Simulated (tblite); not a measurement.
# IPEA1-xTB run of GaHSCl2 (SMILES [SH][Ga]([Cl])[Cl])

What is the energy change on altering one bond length of GaHSCl2 at IPEA1-xTB? 

Program for the calculation: tblite 0.8.0.

19 further runs of the same task are left out: 19 set aside as unsound or not needed.

## (1) The system as given

The species is GaHSCl2 (5 atoms), meant as a singlet with charge 0. As SMILES, `[SH][Ga]([Cl])[Cl]`. The coordinates come from a PBE0-D4/def2-TZVP relaxation.

Bond lengths: S1–Ga2 2.175 Å, Ga2–Cl3 2.121 Å, Ga2–Cl4 2.126 Å, S1–H5 1.345 Å. Angles: S1–Ga2–Cl3 120.2°, S1–Ga2–Cl4 121.4°, Cl3–Ga2–Cl4 118.4°, Ga2–S1–H5 92.3°.

## (2) Energy and forces at IPEA1-xTB

File calc.py:

```python
import json
import numpy as np
from ase import Atoms
from tblite.ase import TBLite
from ase.units import kcal, mol as mol_
from ase.units import Debye

atoms = Atoms(
    symbols=["S", "Ga", "Cl", "Cl", "H"],
    positions=[
        [0.072700, 1.687100, 0.391900],
        [0.276600, -0.453100, 0.065500],
        [1.930400, -1.504800, 0.876600],
        [-1.158100, -1.543300, -1.063000],
        [-1.071600, 1.740400, -0.312400],
    ],
)
start = atoms.get_positions()

atoms.calc = TBLite(method="IPEA1-xTB", accuracy=0.1, spin_polarization=1.0, verbosity=0)
print(f"E: {atoms.get_potential_energy() / (kcal / mol_):.6f} kcal/mol")
print(f"Dipole: {np.linalg.norm(atoms.get_dipole_moment()) / Debye:.4f} D")
print("Charges:", np.round(atoms.get_charges(), 4))
print("Forces (eV/angstrom):")
for a, F in zip(atoms, atoms.get_forces()):
    print(f"{a.symbol:<2} {F[0]:11.6f} {F[1]:11.6f} {F[2]:11.6f}")
json.dump(dict(energy=atoms.get_potential_energy(), forces=atoms.get_forces().tolist(), dipole=atoms.get_dipole_moment().tolist(), charges=atoms.get_charges().tolist(),
               symbols=atoms.get_chemical_symbols(), start=start.tolist(), final=atoms.positions.tolist()), open("results.json", "w"))
```

Run with:

```
$ python calc.py
```

Log:

```text
E: -9206.444526 kcal/mol
Dipole: 2.5927 D
Charges: [-0.1377  0.251  -0.1386 -0.1469  0.1722]
Forces (eV/angstrom):
S    -0.705079    0.364503   -0.363608
Ga    0.239816   -0.869206   -0.034454
Cl   -0.395452    0.137378   -0.218134
Cl    0.350811    0.170396    0.255552
H     0.509904    0.196928    0.360645
```

It took 0.43 s on 1 thread of Intel Xeon at 2.50GHz (Skylake/Cascade Lake), shared host.

## (3) The distorted shape

File script.py:

```python
import json
import numpy as np
from tblite.interface import Calculator
from tblite.interface import symbols_to_numbers

geometry = """
S      0.416032     1.671108     0.603216
Ga     0.619932    -0.469092     0.276816
Cl     2.273732    -1.520792     1.087916
Cl    -0.814768    -1.559292    -0.851684
H     -1.071600     1.740400    -0.312400
"""
lines = [l.split() for l in geometry.strip().splitlines()]
symbols = [l[0] for l in lines]
numbers = np.array(symbols_to_numbers(symbols))
positions = np.array([l[1:4] for l in lines], float) / 0.52917721

xtb = Calculator("IPEA1-xTB", numbers, positions, charge=0, uhf=0)
xtb.set("accuracy", 0.1)
xtb.add("spin-polarization", 1.0)
wfn = xtb.singlepoint()

print(f"Energy: {wfn.get('energy'):.8f} Eh")
eps = np.atleast_2d(wfn.get("orbital-energies")) * 27.211386
occ = np.atleast_2d(wfn.get("orbital-occupations"))
filled = occ.sum(axis=0) if eps.shape[0] == 1 else occ[0]
homo = np.nonzero(filled > 0.5)[0].max()
print(f"HOMO {eps[0, homo]:.4f} eV")
if homo + 1 < eps.shape[1]:
    print(f"LUMO {eps[0, homo + 1]:.4f} eV, gap {eps[0, homo + 1] - eps[0, homo]:.4f} eV")
mu = wfn.get("dipole") * 2.541746
print(f"dipole: {np.linalg.norm(mu):.4f} D, components " + " ".join(f"{c:.4f}" for c in mu))
q = wfn.get("charges")
g = wfn.get("gradient")
print("atom     charge      dE/dx        dE/dy        dE/dz   (Eh/bohr)")
for i, s in enumerate(symbols):
    print(f"{s:<2}{i + 1:<3} {q[i]:9.4f} {g[i, 0]:12.7f} {g[i, 1]:12.7f} {g[i, 2]:12.7f}")
print(f"gradient norm {np.linalg.norm(g):.6f} Eh/bohr")
out = {k: np.asarray(wfn.get(k)).tolist() for k in ("energy", "gradient", "charges", "dipole", "orbital-energies", "orbital-occupations")}
out.update(symbols=symbols, positions=(positions * 0.529177210903).tolist())
json.dump(out, open("results.json", "w"))
```

Run with:

```
$ python script.py
```

Log:

```text
------------------------------------------------------------
  cycle        total energy    energy error   density error
------------------------------------------------------------
      1     -14.54979188547  -1.4591212E+01   2.7631342E-01
      2     -14.61054896108  -6.0757076E-02   1.3349603E-01
      3     -14.61494722997  -4.3982689E-03   7.7539889E-02
      4     -14.61762206358  -2.6748336E-03   6.8773051E-03
      5     -14.61771826021  -9.6196630E-05   1.8637032E-03
      6     -14.61772560172  -7.3415018E-06   6.7731207E-04
      7     -14.61772625216  -6.5043948E-07   4.2816218E-04
      8     -14.61772693643  -6.8427831E-07   3.5731462E-05
      9     -14.61772694104  -4.6029012E-09   5.4811472E-06
     10     -14.61772694111  -7.3722362E-11   1.8769132E-06
------------------------------------------------------------

 total:                                   0.019 sec
Energy: -14.61772694 Eh
HOMO -12.6105 eV
LUMO -7.9923 eV, gap 4.6182 eV
dipole: 2.2638 D, components -0.9019 2.0727 -0.1241
atom     charge      dE/dx        dE/dy        dE/dz   (Eh/bohr)
S 1     -0.0961    0.0872501   -0.0135920    0.0516800
Ga2      0.2435   -0.0016172    0.0164106    0.0024707
Cl3     -0.1426    0.0077096   -0.0029729    0.0041902
Cl4     -0.1521   -0.0073814   -0.0033190   -0.0053206
H 5      0.1472   -0.0859611    0.0034733   -0.0530204
gradient norm 0.145390 Eh/bohr
```

Run time: 0.78 s. Hardware: 1 thread of Intel Xeon at 2.50GHz (Skylake/Cascade Lake), shared host.

## (4) What came out

At IPEA1-xTB:

| quantity | value |
| --- | --- |
| first shape: total energy | -14.67140 Eh |
| first shape: dipole moment | 2.59 D |
| first shape: largest force on an atom | 0.902 eV/Å |
| distorted shape: total energy | -14.61773 Eh |
| distorted shape: dipole moment | 2.26 D |
| distorted shape: HOMO energy | -12.61 eV |
| distorted shape: LUMO energy | -7.99 eV |
| distorted shape: HOMO–LUMO gap | 4.62 eV |
| distorted shape: largest force on an atom | 5.261 eV/Å |
| energy change with the S1–H5 bond stretched from 1.345 to 1.748 Å | 1.461 eV |

With the S1–H5 bond stretched from 1.345 to 1.748 Å the energy rises by 1.46 eV (34 kcal/mol). The first shape isn't relaxed at this level, so the change isn't measured from a minimum. The largest force (first shape) is 0.90 eV/Å: the shape isn't a stationary point for this species at this level.
